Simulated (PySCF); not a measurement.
# C6H11FO: a tour of settings

Which settings matter for C6H11FO (`CO[C@@H]1CCC[C@H]1F`)?

The runs use PySCF 2.14.0, with density-fitted response routines of our own; the level of theory stands in each step. All values are computed, except where a source is named. Atoms count from 0, in the outputs and in this text.

### 1 The molecule as given

19 atoms, charge 0, multiplicity 1; geometry from: GFN2-xTB.

Bonds of the start (Å): C0–O1 1.41, O1–C2 1.41, C2–C3 1.53, C3–C4 1.52, C4–C5 1.53, C5–C6 1.53, C6–F7 1.38, C6–C2 1.55, C0–H8 1.10, C0–H9 1.09, C0–H10 1.10, C2–H11 1.10, C3–H12 1.09, C3–H13 1.09, C4–H14 1.09, C4–H15 1.09, C5–H16 1.09, C5–H17 1.09, C6–H18 1.09.

### 2 J couplings: PBE0/3-21G

Job settings and geometry (Å):

```
{"job": {"kind": "j", "xc": "PBE0", "basis": "3-21G", "scf": {"damp": 0.1, "conv": 1e-11}}, "charge": 0, "multiplicity": 1}
C      2.655897     0.018572     0.652424
O      1.385589     0.579188     0.880642
C      0.456891     0.341312    -0.149097
C     -0.730515     1.299907    -0.000175
C     -1.920692     0.518070    -0.545212
C     -1.675328    -0.895505    -0.019016
C     -0.160119    -1.079314    -0.103100
F      0.176544    -1.772915    -1.252751
H      2.609156    -1.069841     0.539873
H      3.260407     0.265829     1.522413
H      3.116825     0.443777    -0.247210
H      0.940616     0.467164    -1.129947
H     -0.858036     1.505418     1.062866
H     -0.561503     2.240714    -0.519175
H     -2.873934     0.926114    -0.214897
H     -1.899172     0.519294    -1.635953
H     -1.988661    -0.969771     1.021927
H     -2.188228    -1.661468    -0.598372
H      0.244459    -1.667294     0.727301
```

Level: PBE0/3-21G indirect spin-spin coupling, non-relativistic, gas phase.

On the command line:

```sh
OMP_NUM_THREADS=1 python probes_run.py task.json out
```

This one command runs all jobs of the session in turn.

Standard output:

```text
damping 0.10 in the first 6 cycles
final grid: 149152 points
cycle   1  E = -407.5371063429  dE =  8.705e-01  |g| = 6.644e-01  |ddm| = 4.066e+00
cycle   2  E = -407.5249206199  dE =  1.219e-02  |g| = 7.493e-01  |ddm| = 1.432e+00
cycle   3  E = -407.5032493895  dE =  2.167e-02  |g| = 8.419e-01  |ddm| = 1.440e+00
cycle   4  E = -407.4487637609  dE =  5.449e-02  |g| = 9.921e-01  |ddm| = 1.745e+00
cycle   5  E = -407.3992247116  dE =  4.954e-02  |g| = 1.150e+00  |ddm| = 1.994e+00
cycle   6  E = -407.0720712484  dE =  3.272e-01  |g| = 1.724e+00  |ddm| = 3.109e+00
cycle   7  E = -406.6741186521  dE =  3.980e-01  |g| = 2.364e+00  |ddm| = 3.872e+00
cycle   8  E = -407.6170443299  dE = -9.429e-01  |g| = 1.206e-01  |ddm| = 1.734e+00
cycle   9  E = -407.6195469584  dE = -2.503e-03  |g| = 5.593e-02  |ddm| = 1.724e-01
cycle  10  E = -407.6201345590  dE = -5.876e-04  |g| = 9.530e-03  |ddm| = 6.209e-02
cycle  11  E = -407.6201507653  dE = -1.621e-05  |g| = 3.378e-03  |ddm| = 1.586e-02
cycle  12  E = -407.6201531453  dE = -2.380e-06  |g| = 3.832e-04  |ddm| = 4.236e-03
cycle  13  E = -407.6201531848  dE = -3.954e-08  |g| = 8.016e-05  |ddm| = 6.188e-04
cycle  14  E = -407.6201531864  dE = -1.601e-09  |g| = 3.381e-05  |ddm| = 1.550e-04
cycle  15  E = -407.6201531867  dE = -2.965e-10  |g| = 3.736e-06  |ddm| = 4.154e-05
cycle  16  E = -407.6201531867  dE = -1.023e-12  |g| = 8.970e-07  |ddm| = 7.929e-06
converged SCF energy = -407.6201531867

Indirect spin-spin couplings (Hz)
  i      j    bonds     total        FC       PSO       DSO        SD
  0 C    1 O    1     19.898    20.428    -0.388    -0.142         -
  0 C    2 C    2     -2.058    -1.834    -0.228     0.003         -
  0 C    3 C    3      3.658     3.726     0.009    -0.077         -
  0 C    4 C    4      0.250     0.296     0.022    -0.068         -
  0 C    6 C    3     -0.008    -0.020    -0.011     0.023         -
  0 C    7 F    4     -0.334    -0.338     0.077     0.004    -0.077
  0 C    8 H    1    102.452   101.057     0.470     0.926         -
  0 C    9 H    1    105.377   104.069     0.449     0.859         -
  0 C   10 H    1    102.413   101.040     0.478     0.895         -
  0 C   11 H    3      3.449     3.320    -0.043     0.171         -
  0 C   12 H    4     -0.429    -0.215     0.089    -0.303         -
  0 C   13 H    4     -0.429    -0.264     0.082    -0.247         -
  0 C   14 H    5      0.158     0.325     0.127    -0.295         -
  0 C   17 H    5     -0.161    -0.003     0.117    -0.274         -
  0 C   18 H    4      0.288     0.172    -0.074     0.190         -
  1 O    2 C    1     21.047    21.257    -0.022    -0.189         -
  1 O    3 C    2     -9.519    -9.503     0.014    -0.030         -
  1 O    4 C    3     -2.250    -2.316     0.039     0.027         -
  1 O    5 C    3     -0.585    -0.602     0.001     0.016         -
  1 O    6 C    2     -2.134    -2.360     0.263    -0.037         -
  1 O    7 F    3      2.291     1.717     0.996     0.078    -0.499
  1 O    8 H    2     -2.698    -2.267    -0.500     0.069         -
  1 O    9 H    2    -10.412    -9.850    -0.594     0.033         -
  1 O   10 H    2     -2.492    -2.064    -0.505     0.076         -
  1 O   11 H    2     -2.361    -2.054    -0.303    -0.005         -
  1 O   12 H    3     -3.398    -3.122    -0.092    -0.184         -
  1 O   13 H    3      0.183     0.217    -0.067     0.033         -
  1 O   14 H    4     -0.350    -0.406    -0.089     0.146         -
  1 O   15 H    4      0.387     0.282    -0.044     0.150         -
  1 O   18 H    3     -1.138    -1.114     0.140    -0.164         -
  2 C    3 C    1     35.210    35.333    -0.433     0.310         -
  2 C    4 C    2      2.545     2.552    -0.086     0.079         -
  2 C    5 C    2      4.664     4.727    -0.136     0.072         -
  2 C    6 C    1     36.208    36.557    -0.713     0.365         -
  2 C    7 F    2     24.436    23.039     0.315     0.219     0.863
  2 C    8 H    3      1.180     1.189    -0.123     0.113         -
  2 C    9 H    3      7.989     8.392     0.095    -0.498         -
  2 C   10 H    3      1.582     1.559    -0.080     0.104         -
  2 C   11 H    1    113.287   111.572     0.185     1.530         -
  2 C   12 H    2     -5.395    -5.559    -0.001     0.164         -
  2 C   13 H    2     -2.883    -2.874    -0.093     0.084         -
  2 C   14 H    3      6.464     6.636     0.162    -0.334         -
  2 C   15 H    3      0.474     0.383    -0.046     0.137         -
  2 C   16 H    3      0.117     0.198    -0.034    -0.047         -
  2 C   17 H    3      2.538     2.726     0.110    -0.298         -
  2 C   18 H    2     -1.472    -1.570    -0.064     0.162         -
  3 C    4 C    1     29.504    29.398    -0.141     0.247         -
  3 C    5 C    2     -1.061    -0.993    -0.124     0.057         -
  3 C    6 C    2      4.472     4.506    -0.112     0.078         -
  3 C    7 F    3      2.290     2.680    -0.077    -0.171    -0.142
  3 C    8 H    4     -0.526    -0.353     0.109    -0.282         -
  3 C    9 H    4     -0.286    -0.102     0.102    -0.286         -
  3 C   10 H    4     -0.334    -0.233     0.069    -0.170         -
  3 C   11 H    2     -2.426    -2.457    -0.042     0.073         -
  3 C   12 H    1    106.004   104.012     0.860     1.132         -
  3 C   13 H    1    104.871   102.889     0.919     1.063         -
  3 C   14 H    2     -2.910    -2.925     0.105    -0.089         -
  3 C   15 H    2     -3.895    -3.901     0.027    -0.020         -
  3 C   16 H    3      0.764     0.774    -0.030     0.020         -
  3 C   17 H    3      6.103     6.328     0.178    -0.403         -
  3 C   18 H    3      1.285     1.433     0.085    -0.233         -
  4 C    5 C    1     28.345    28.135    -0.037     0.247         -
  4 C    6 C    2     -0.421    -0.364    -0.134     0.076         -
  4 C    7 F    3     -1.282    -1.311     0.240    -0.051    -0.161
  4 C   11 H    3      0.334     0.339     0.009    -0.014         -
  4 C   12 H    2     -4.081    -4.089     0.046    -0.038         -
  4 C   13 H    2     -2.474    -2.484     0.110    -0.100         -
  4 C   14 H    1    103.829   101.873     0.962     0.994         -
  4 C   15 H    1    103.564   101.551     0.957     1.056         -
  4 C   16 H    2     -3.494    -3.517     0.071    -0.048         -
  4 C   17 H    2     -3.199    -3.231     0.115    -0.083         -
  4 C   18 H    3      4.727     4.935     0.149    -0.357         -
  5 C    6 C    1     33.367    33.604    -0.547     0.310         -
  5 C    7 F    2     22.411    20.674     0.466     0.088     1.183
  5 C    8 H    5     -0.174    -0.103     0.063    -0.134         -
  5 C   10 H    5     -0.184    -0.046     0.114    -0.251         -
  5 C   11 H    3      0.159     0.288     0.085    -0.215         -
  5 C   12 H    3      0.667     0.639    -0.030     0.058         -
  5 C   13 H    3      5.616     5.845     0.182    -0.411         -
  5 C   14 H    2     -3.304    -3.329     0.115    -0.090         -
  5 C   15 H    2     -3.518    -3.543     0.043    -0.018         -
  5 C   16 H    1    102.835   100.743     1.006     1.086         -
  5 C   17 H    1    105.897   103.886     0.925     1.086         -
  5 C   18 H    2     -0.502    -0.465    -0.048     0.011         -
  6 C    7 F    1   -232.944  -272.160    22.863     1.212    15.141
  6 C    8 H    4      0.461     0.272    -0.193     0.383         -
  6 C    9 H    4     -0.348    -0.197     0.065    -0.216         -
  6 C   10 H    4      0.206     0.270     0.027    -0.091         -
  6 C   11 H    2     -3.140    -3.326    -0.042     0.227         -
  6 C   12 H    3      0.082     0.046     0.003     0.033         -
  6 C   13 H    3      5.307     5.485     0.133    -0.311         -
  6 C   14 H    3      4.975     5.177     0.134    -0.336         -
  6 C   15 H    3      0.473     0.500    -0.101     0.074         -
  6 C   16 H    2     -1.124    -1.161    -0.111     0.148         -
  6 C   17 H    2     -4.830    -4.933     0.024     0.079         -
  6 C   18 H    1    118.111   116.697    -0.080     1.495         -
  7 F    8 H    5      2.208     1.203     0.314     0.877    -0.186
  7 F   10 H    5      0.253     0.147     0.225    -0.023    -0.096
  7 F   11 H    3     10.670    10.148    -0.044     1.250    -0.684
  7 F   12 H    4     -0.845    -0.544     1.070    -1.363    -0.009
  7 F   14 H    4      0.220     0.423     1.225    -1.317    -0.111
  7 F   15 H    4      0.441    -0.126     0.302     0.437    -0.172
  7 F   16 H    3     15.028    15.798     0.965    -1.497    -0.238
  7 F   17 H    3     11.806    10.603     1.042     0.685    -0.524
  7 F   18 H    2     45.559    41.690     7.594    -0.166    -3.558
  8 H    9 H    2    -12.260   -10.928     0.866    -2.199         -
  8 H   10 H    2    -10.187    -9.036     0.810    -1.962         -
  8 H   11 H    4      0.725     0.630    -0.139     0.234         -
  8 H   12 H    5     -0.746    -0.033     0.367    -1.080         -
  8 H   13 H    5     -0.712     0.038     0.496    -1.246         -
  8 H   14 H    6     -0.613    -0.021     0.455    -1.048         -
  8 H   15 H    6     -0.449    -0.002     0.329    -0.776         -
  8 H   16 H    6     -0.195     0.044     0.165    -0.404         -
  8 H   17 H    6     -0.436    -0.005     0.298    -0.729         -
  8 H   18 H    5      1.266    -0.215    -1.032     2.513         -
  9 H   10 H    2    -12.467   -11.074     0.896    -2.289         -
  9 H   11 H    4     -1.462    -0.359     0.546    -1.650         -
  9 H   12 H    5     -0.603    -0.060     0.178    -0.720         -
  9 H   13 H    5     -0.667    -0.021     0.327    -0.972         -
  9 H   14 H    6     -0.431     0.155     0.402    -0.988         -
  9 H   15 H    6     -0.631     0.006     0.426    -1.062         -
  9 H   16 H    6     -0.422     0.014     0.238    -0.674         -
  9 H   17 H    6     -0.682    -0.015     0.439    -1.105         -
  9 H   18 H    5     -0.288    -0.020     0.079    -0.347         -
 10 H   11 H    4      1.441     0.260    -0.912     2.092         -
 10 H   12 H    5     -0.775    -0.056     0.374    -1.093         -
 10 H   14 H    6     -0.573    -0.005     0.438    -1.005         -
 10 H   15 H    6     -0.265     0.009     0.206    -0.480         -
 10 H   16 H    6     -0.602     0.024     0.434    -1.060         -
 10 H   17 H    6     -0.617    -0.010     0.420    -1.027         -
 10 H   18 H    5     -0.556    -0.076     0.284    -0.764         -
 11 H   12 H    3      5.373     6.692     0.899    -2.218         -
 11 H   13 H    3      5.991     5.617    -0.352     0.726         -
 11 H   14 H    4     -1.472    -0.603     0.715    -1.584         -
 11 H   15 H    4      0.318    -0.191    -0.413     0.922         -
 11 H   16 H    4     -1.364    -0.322     0.794    -1.835         -
 11 H   17 H    4      0.202     0.929     0.496    -1.222         -
 11 H   18 H    3      0.306     1.261     0.691    -1.646         -
 12 H   13 H    2    -13.338   -12.507     0.896    -1.727         -
 12 H   14 H    3      5.094     5.100    -0.119     0.113         -
 12 H   15 H    3      8.661    10.157     1.000    -2.496         -
 12 H   16 H    4      0.318    -0.245    -0.532     1.095         -
 12 H   17 H    4     -1.376    -0.439     0.737    -1.673         -
 13 H   14 H    3      0.144     0.684     0.319    -0.860         -
 13 H   15 H    3      4.661     4.650    -0.133     0.144         -
 13 H   16 H    4     -1.237    -0.280     0.736    -1.693         -
 13 H   17 H    4      0.177     1.125     0.813    -1.762         -
 13 H   18 H    4     -1.428    -0.373     0.813    -1.868         -
 14 H   15 H    2    -13.051   -12.062     0.948    -1.937         -
 14 H   16 H    3      5.519     5.501    -0.138     0.155         -
 14 H   17 H    3      0.074     0.640     0.355    -0.922         -
 14 H   18 H    4     -0.169     0.696     0.715    -1.581         -
 15 H   16 H    3      8.089     9.604     0.996    -2.512         -
 15 H   17 H    3      5.464     5.355    -0.178     0.287         -
 15 H   18 H    4     -1.550    -0.465     0.753    -1.838         -
 16 H   17 H    2    -14.166   -13.300     0.955    -1.822         -
 16 H   18 H    3      5.939     5.473    -0.414     0.880         -
 17 H   18 H    3     -0.184     0.453     0.437    -1.073         -
```

It took 8.9 s on 1 thread of AMD EPYC 9R45, shared host; peak memory 0.61 GiB.

The basis is not made for couplings: without tight functions at the nuclei these values are rough.

Beyond four bonds or across contacts, the largest of 1 Hz or more: F7–H8 2.2 Hz, H8–H18 1.3 Hz.

Couplings of 1 Hz or more over one to four bonds, nine at most for each number, with means over like pairs (isotopes 13C, 19F, 1H, 17O):

```tsv
pair	bonds	J (Hz)	Fermi contact (Hz)	dihedral (°)
C6–F7	1	-232.9	-272.2	–
C6–H18	1	118.1	116.7	–
C2–H11	1	113.3	111.6	–
C3–H12	1	106.0	104.0	–
C5–H17	1	105.9	103.9	–
C3–H13	1	104.9	102.9	–
C4–H14	1	103.8	101.9	–
C4–H15	1	103.6	101.6	–
C0–H8	1	103.4	102.1	–
F7–H18	2	45.6	41.7	–
C2–F7	2	24.4	23.0	–
C5–F7	2	22.4	20.7	–
H16–H17	2	-14.2	-13.3	–
H12–H13	2	-13.3	-12.5	–
H14–H15	2	-13.1	-12.1	–
H8–H9	2	-11.6	-10.3	–
O1–C3	2	-9.5	-9.5	–
C2–H12	2	-5.4	-5.6	–
F7–H16	3	15.0	15.8	144
F7–H17	3	11.8	10.6	24
F7–H11	3	10.7	10.1	5
H12–H15	3	8.7	10.2	167
H15–H16	3	8.1	9.6	-163
C2–H14	3	6.5	6.6	161
C3–H17	3	6.1	6.3	-158
H11–H13	3	6.0	5.6	-33
H16–H18	3	5.9	5.5	26
H15–H18	4	-1.6	-0.5	–
H11–H14	4	-1.5	-0.6	–
H13–H18	4	-1.4	-0.4	–
H12–H17	4	-1.4	-0.4	–
H11–H16	4	-1.4	-0.3	–
H13–H16	4	-1.2	-0.3	–
```

The spin-dipole term was solved for some atoms only; pairs without it lack that part.

The response was solved for the nuclei of C, F, H alone, so couplings that need other nuclei can be missing.

Quadrupole couplings from the field gradients of the same density:

```tsv
atom	isotope	eQq/h (MHz)	η
O1	17O	-11.0	0.99
```

(Continued in part 2 of 3.)
